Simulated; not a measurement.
# BaFeO3 (Pm-3m): equation of state

Computed with an electronic-structure code (DFT PBE+U (U_eff = 4 eV on Fe 3d), scalar-relativistic, plane waves, PAW, unless a step's input says otherwise).

These runs use a low cutoff (300 eV) and a coarse mesh on purpose, to show what cheap settings give: their numbers aren't properties of the material.

### Step 1. The structure to begin with

The structure is cubic, space group Pm-3m (No. 221). The conventional cell has a = 4.003 Å, b = 4.003 Å, c = 4.003 Å, α = 90.00°, β = 90.00°, γ = 90.00°. Ba (site symmetry m-3m) is surrounded by 12 O at 2.83 Å. Fe (site symmetry m-3m) is surrounded by 6 O at 2.00 Å. O (site symmetry 4/mmm) is surrounded by 2 Fe at 2.00 Å and 4 Ba at 2.83 Å.

Structure file:

```
CELL_PARAMETERS angstrom
4.00338 0.00000 0.00000
0.00000 4.00338 0.00000
0.00000 0.00000 4.00338
ATOMIC_POSITIONS crystal
Ba 0.00000 0.00000 0.00000
Fe 0.50000 0.50000 0.50000
O 0.50000 0.50000 0.00000
O 0.00000 0.50000 0.50000
O 0.50000 0.00000 0.50000
```

This cell comes from an earlier session at PBE+U (U_eff = 4 eV on Fe 3d): 12.833 Å³/atom at -0.02 GPa, on a 4×4×4 mesh.

Volume factors to run: 0.980, 1.020, 0.960, 1.040.

### Step 2. At 0.980 of the relaxed volume

The input, input.yaml:

```yaml
crystal:
  lattice:
    - [3.976515199, 0.0, 0.0]
    - [0.0, 3.976515199, 0.0]
    - [0.0, 0.0, 3.976515199]
  atoms:
    - { symbol: Ba, position: [0.0, 0.0, 0.0] }
    - { symbol: Fe, position: [0.5, 0.5, 0.5], spin: 3.97 }
    - { symbol: O, position: [0.5, 0.5, 0.0] }
    - { symbol: O, position: [0.0, 0.5, 0.5] }
    - { symbol: O, position: [0.5, 0.0, 0.5] }
basis:
  ecutwfc: 300
  ecutrho_ratio: 4
kpoints:
  mp_grid: { grid: [4, 4, 4] }
hamiltonian:
  xc: pbe
  hubbard:
    sites:
      - { species: Fe, l: d, u_eff: 4.0, starting_ns: start.occupation_matrices }
    ns_hold: { iters: 6 }
scf:
  occupations: { method: gaussian, width: 0.05 }
  lower_state_search: "off"
output:
  forces: true
  stress: true
  eigenvalues: true
  populations: true
  hubbard: { sites: [{ species: Fe, l: d }] }
magnetization:
  spin_polarized: true
```

start.occupation_matrices holds the open shells' occupation matrices from the neighbouring geometry.

The run is started by

```bash
$ dft run input.yaml --threads 1 --pin off --max-ram 2560MiB --backend cpu --events-out ev --progress --plain --runs-dir out
```

**Question.** How long does this run take on 1 thread of Intel Xeon Platinum 8488C (Sapphire Rapids), shared host, and how much memory does it need?

About 6.2 s, with a peak of 0.4 GiB.
